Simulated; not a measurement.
# H on a two-dimensional sheet of ZrS₂ of the 1T type: a line through a two-coordinate scan, part 2 of 2

One line of a two-coordinate grid on H on a two-dimensional sheet of ZrS₂ of the 1T type (3 atoms of substrate and one adsorbate in a 1 × 1 cell): height of H4 above the plane of S2 is varied, at position of H4 along the long diagonal of the hexagonal surface cell, from above S2 = 2.11 Å.

DFT PBE+D3(BJ), scalar-relativistic, plane waves, PAW. Earlier steps stand in the parts before.

## (6) Point (2.11 Å, 1.51 Å)

File input.yaml:

```yaml
crystal:
  lattice:
    - [3.6492442636, 0.0, 0.0]
    - [-1.8246221318, 3.1603382369, 0.0]
    - [0.0, 0.0, 19.9173085211]
  atoms:
    - { symbol: Zr, position: [0.0, 0.0, 0.2740658586] }
    - { symbol: S, position: [0.3333333333, 0.6666666667, 0.3473013692] }
    - { symbol: S, position: [0.6666666667, 0.3333333333, 0.2008303479] }
    - { symbol: H, position: [0.6666666667, 0.3333333333, 0.4231148256], spin: 1.0 }
basis:
  ecutwfc: 420
kpoints:
  mp_grid: { grid: [9, 9, 1] }
hamiltonian:
  xc: pbe
  pseudopotentials: { kind: paw, paw: { folder: soft_1 } }
  dispersion: d3bj
scf:
  occupations: { method: gaussian, width: 0.05 }
output:
  forces: true
  eigenvalues: true
  populations: true
magnetization:
  spin_polarized: true
efield:
  axis: 3
  dipole_correction: true
  ramp_width: 0.04
```

Run with:

```console
$ dft run input.yaml --threads 1 --pin off --max-ram 3072MiB --backend cpu --events-out ev --progress --plain --runs-dir out
```

Output (excerpt; [...] marks lines left out):

```text
[...]
this state was not tested for a lower state beside it, because the mixer in use, unlike msr1, does not test its closes by its own steps (another_mixer; see scf.mixing.algorithm and scf.lower_state_search)
SCF converged after 13 iterations
Magnetization: 1.0000 μB (13.0000 up, 12.0000 down)
Absolute magnetization: 1.0251 μB (∫|ρ↑−ρ↓|, with the PAW one-centre terms)
Spin contamination: 0.0047 ħ² per cell (⟨S²⟩ above its minimum at these occupations)
Per-site moments (μB) at R_I (Å): [(0.06313453313423464, 1.0570522219667535), (0.018032371927763607, 1.0570522219667535), (0.01613540959925177, 1.0570522224344179), (0.7247922375934394, 1.069250174282158)]
Free energy (F): -6007.073976 eV
[...]
E sigma→0 (E₀):  -6007.073976 eV
Fermi energy:    -1.565710 eV
Dipole field:    D = -0.004566 V/Å  (p = -0.005796 e·Å, saw-weighted, corrected)
Work function:   Φ+ = 5.7024 eV   Φ− = 5.6114 eV
Levels:          The Fermi level and band energies are counted from a zero that moves with the ramp; work functions are not
[...]
--- Forces (eV/Å), atoms counted from 1 ---
  atom   1  Zr    -0.00000000    -0.00000000    -0.26191305
  atom   2  S      0.00000000    -0.00000000     0.15889925
  atom   3  S      0.00000000     0.00000000     0.02048481
  atom   4  H      0.00000000    -0.00000000     0.08256329
[...]
--- Band table (eV; the first three rows and the last of 24) ---
  k-point 0 ↑: bands = ["-51.2271", "-29.3060", "-29.1434", "-29.1434", "-14.9403", "-13.7798", "-6.6104", "-5.0588", "-5.0588", "-4.3617", "-2.4638", "-2.4638", "-1.8511", "-0.7424", "-0.7424", "0.2781", "2.7565"]
[...]
--- Löwdin populations: 4 sites ---
  site symbol       q [e]    m [muB]
     0     Zr     11.2279     0.1107
     1      S      6.3023    -0.0214
     2      S      6.3151     0.0231
     3      H      1.0145     0.8729
  spilling = 0.005609 (of n_electrons = 25.000000)
```

Run time: 11 s. Hardware: 1 thread of Intel Xeon Platinum 8488C (Sapphire Rapids), shared host; peak memory 0.48 GiB.

This gives gap on the mesh 0.58 eV (a mesh can miss band crossings, so it may be none); dipole along +c -0.006 e·Å per cell.

## (7) Point (2.11 Å, 1.91 Å)

Edit input.yaml of step 6 so:

```diff
@@ -9,3 +9,3 @@
     - { symbol: S, position: [0.6666666667, 0.3333333333, 0.2008303479] }
-    - { symbol: H, position: [0.6666666667, 0.3333333333, 0.4231148256], spin: 1.0 }
+    - { symbol: H, position: [0.6666666667, 0.3333333333, 0.4431978604], spin: 1.0 }
 basis:
```

Run with:

```console
$ dft run input.yaml --threads 1 --pin off --max-ram 3072MiB --backend cpu --events-out ev --progress --plain --runs-dir out
```

Output (excerpt; [...] marks lines left out):

```text
[...]
this state was not tested for a lower state beside it, because the mixer in use, unlike msr1, does not test its closes by its own steps (another_mixer; see scf.mixing.algorithm and scf.lower_state_search)
SCF converged after 13 iterations
Magnetization: 1.0000 μB (13.0000 up, 12.0000 down)
Absolute magnetization: 1.0161 μB (∫|ρ↑−ρ↓|, with the PAW one-centre terms)
Spin contamination: 0.0024 ħ² per cell (⟨S²⟩ above its minimum at these occupations)
Per-site moments (μB) at R_I (Å): [(0.030655943339320344, 1.0570522219667535), (0.012130291035784639, 1.0570522219667535), (0.010630769128032905, 1.0570522224344179), (0.8093017180769279, 1.1730599666940267)]
Free energy (F): -6007.087015 eV
[...]
E sigma→0 (E₀):  -6007.087015 eV
Fermi energy:    -1.769317 eV
Dipole field:    D = -0.001667 V/Å  (p = -0.002116 e·Å, saw-weighted, corrected)
Work function:   Φ+ = 5.8651 eV   Φ− = 5.8319 eV
Levels:          The Fermi level and band energies are counted from a zero that moves with the ramp; work functions are not
[...]
--- Forces (eV/Å), atoms counted from 1 ---
  atom   1  Zr    -0.00000000    -0.00000000    -0.08091548
  atom   2  S      0.00000000    -0.00000000     0.07607577
  atom   3  S      0.00000000     0.00000000     0.00885660
  atom   4  H     -0.00000000    -0.00000000    -0.00398314
[...]
--- Band table (eV; the first three rows and the last of 24) ---
  k-point 0 ↑: bands = ["-51.2066", "-29.2768", "-29.1180", "-29.1180", "-14.8449", "-13.6938", "-6.4113", "-4.9962", "-4.9962", "-4.3631", "-2.3902", "-2.3902", "-2.3427", "-0.6899", "-0.6899", "0.3084", "2.8301"]
[...]
--- Löwdin populations: 4 sites ---
  site symbol       q [e]    m [muB]
     0     Zr     11.2213     0.0545
     1      S      6.3171    -0.0142
     2      S      6.3203     0.0153
     3      H      1.0047     0.9361
  spilling = 0.005461 (of n_electrons = 25.000000)
```

It took 11 s on 1 thread of Intel Xeon Platinum 8488C (Sapphire Rapids), shared host; peak memory 0.47 GiB.

From the log: gap on the mesh 1.06 eV; ionisation potential 6.39 eV (top face), 6.36 eV (bottom face); electron affinity 5.34 eV (top face), 5.30 eV (bottom face).

## (8) Grid point (2.11 Å, 2.41 Å)

Edit input.yaml of step 7 so:

```diff
@@ -9,3 +9,3 @@
     - { symbol: S, position: [0.6666666667, 0.3333333333, 0.2008303479] }
-    - { symbol: H, position: [0.6666666667, 0.3333333333, 0.4431978604], spin: 1.0 }
+    - { symbol: H, position: [0.6666666667, 0.3333333333, 0.4683016539], spin: 1.0 }
 basis:
```

Run with:

```console
$ dft run input.yaml --threads 1 --pin off --max-ram 3072MiB --backend cpu --events-out ev --progress --plain --runs-dir out
```

Output (excerpt; [...] marks lines left out):

```text
Warning: RAYON_NUM_THREADS=1 ignored (pool sized by the plan → 1); use --threads N
[...]
[... 5 set-up lines as earlier in the session ...]
[...]
Crystal: 4 atoms, lattice volume = 229.703 Å³
Basis set: ecut = 420 eV, 4399 PW (Γ), exchange–correlation on 50×50×270 points (8 copies of the dense FFT grid, shifted against one another)
Bands: 17, of which v1, the nominal top of the filled ones, is band 13 counted from 1 (12 counted from 0)
[... 1 set-up line as earlier in the session ...]
k-points: 12 of 81 (time reversal used)
[...]
Starting moments: Σ|m| = 1 μB on 1 of 4 sites
[...]
Fermi energy:    -1.773915 eV
Dipole field:    D = 0.000862 V/Å  (p = 0.001095 e·Å, saw-weighted, corrected)
Work function:   Φ+ = 5.8360 eV   Φ− = 5.8532 eV
Levels:          The Fermi level and band energies are counted from a zero that moves with the ramp; work functions are not
[...]
--- Forces (eV/Å), atoms counted from 1 ---
  atom   1  Zr    -0.00000000    -0.00000000    -0.00674069
  atom   2  S      0.00000000    -0.00000000     0.03833046
  atom   3  S      0.00000000     0.00000000     0.00448946
  atom   4  H     -0.00000000    -0.00000000    -0.03606537
[...]
--- Band table (eV; the first three rows and the last of 24) ---
  k-point 0 ↑: bands = ["-51.1867", "-29.2526", "-29.0952", "-29.0952", "-14.7882", "-13.6352", "-6.2216", "-4.9544", "-4.9544", "-4.2976", "-2.7798", "-2.3420", "-2.3420", "-0.6538", "-0.6538", "0.3010", "2.8804"]
[...]
--- Löwdin populations: 4 sites ---
  site symbol       q [e]    m [muB]
     0     Zr     11.2173     0.0199
     1      S      6.3242    -0.0068
     2      S      6.3232     0.0074
     3      H      0.9997     0.9753
  spilling = 0.005425 (of n_electrons = 25.000000)
```

Wall time 12 s (1 thread of Intel Xeon Platinum 8488C (Sapphire Rapids), shared host); peak memory 0.47 GiB.

Read from this run: gap on the mesh 1.13 eV; ionisation potential 6.40 eV (top face), 6.42 eV (bottom face); electron affinity 5.27 eV (top face), 5.29 eV (bottom face).

## (9) Point (2.11 Å, 3.11 Å)

Edit input.yaml of step 8 so:

```diff
@@ -9,3 +9,3 @@
     - { symbol: S, position: [0.6666666667, 0.3333333333, 0.2008303479] }
-    - { symbol: H, position: [0.6666666667, 0.3333333333, 0.4683016539], spin: 1.0 }
+    - { symbol: H, position: [0.6666666667, 0.3333333333, 0.5034469648], spin: 1.0 }
 basis:
```

Run with:

```console
$ dft run input.yaml --threads 1 --pin off --max-ram 3072MiB --backend cpu --events-out ev --progress --plain --runs-dir out
```

Output (excerpt; [...] marks lines left out):

```text
[...]
this state was not tested for a lower state beside it, because the mixer in use, unlike msr1, does not test its closes by its own steps (another_mixer; see scf.mixing.algorithm and scf.lower_state_search)
SCF converged after 15 iterations
an eigenvalue changed by more than its tolerance at an iteration that met the thresholds in force, so the SCF went on 3 times, its first undamped step at iteration 13: the last check found none over its tolerance
Magnetization: 1.0000 μB (13.0000 up, 12.0000 down)
Absolute magnetization: 1.0044 μB (∫|ρ↑−ρ↓|, with the PAW one-centre terms)
Spin contamination: 0.0002 ħ² per cell (⟨S²⟩ above its minimum at these occupations)
[...]
Work function:   Φ+ = 5.8223 eV   Φ− = 5.8424 eV
Levels:          The Fermi level and band energies are counted from a zero that moves with the ramp; work functions are not
[...]
--- Forces (eV/Å), atoms counted from 1 ---
  atom   1  Zr     0.00000000    -0.00000000     0.00743348
  atom   2  S      0.00000000    -0.00000000     0.02147909
  atom   3  S      0.00000000     0.00000000     0.00374978
  atom   4  H     -0.00000000    -0.00000000    -0.03261932
[...]
--- Band table (eV; the first three rows and the last of 24) ---
  k-point 0 ↑: bands = ["-51.1836", "-29.2478", "-29.0908", "-29.0908", "-14.7713", "-13.6164", "-6.1212", "-4.9426", "-4.9426", "-4.1796", "-3.0833", "-2.3277", "-2.3277", "-0.6448", "-0.6448", "0.2710", "2.8957"]
[...]
--- Löwdin populations: 4 sites ---
  site symbol       q [e]    m [muB]
     0     Zr     11.2152     0.0043
     1      S      6.3255    -0.0022
     2      S      6.3244     0.0022
     3      H      0.9982     0.9933
  spilling = 0.005465 (of n_electrons = 25.000000)
```

Wall time 14 s (1 thread of Intel Xeon Platinum 8488C (Sapphire Rapids), shared host); peak memory 0.47 GiB.

Read from this run: gap on the mesh 1.13 eV; ionisation potential 6.38 eV (top face), 6.41 eV (bottom face); electron affinity 5.26 eV (top face), 5.28 eV (bottom face).

## (10) What came out

The summary covers parts 1 to 2.

```
height of H4 above the plane of S2 (Å)  step  energy (eV)  slope (eV per Å)  band gap on the k-mesh (eV)  magnetic moment (μB per cell)  dipole moment (e·Å)
                                 −0.30     3         0.00              0.40                         0.00                           0.23                0.036
                                  0.15     4         0.32              1.02                         0.00                           0.11                0.047
                                  0.61     5         0.69             −0.12                         0.00                           0.84                0.020
                                  1.06     –         0.53             −0.31                         0.00                           1.00               −0.003
                                  1.51     6         0.45             −0.08                         0.58                           1.00               −0.006
                                  1.91     7         0.44              0.00                         1.06                           1.00               −0.002
                                  2.41     8         0.45              0.04                         1.13                           1.00                0.001
                                  3.11     9         0.47              0.03                         1.13                           1.00                0.001
```

Energies count from the lowest point of the line. Rows without a step come from runs not printed here or follow by symmetry. Slopes come from the forces (and the stress, where the cell changes), not from differences of energies.

**Reading.** Of the points computed the energy is lowest at −0.30 Å. The highest point computed, at 0.61 Å, lies 0.69 eV above the lowest. The gap on the mesh reads zero on part of the line; semilocal functionals close small gaps early. This is one cut through a surface in two coordinates; the map's lowest point lies off it. The host is rigid and the atom is kept to this plane, so wells and barriers of the map are not those of diffusion. The gap on the mesh closes on part of the grid.
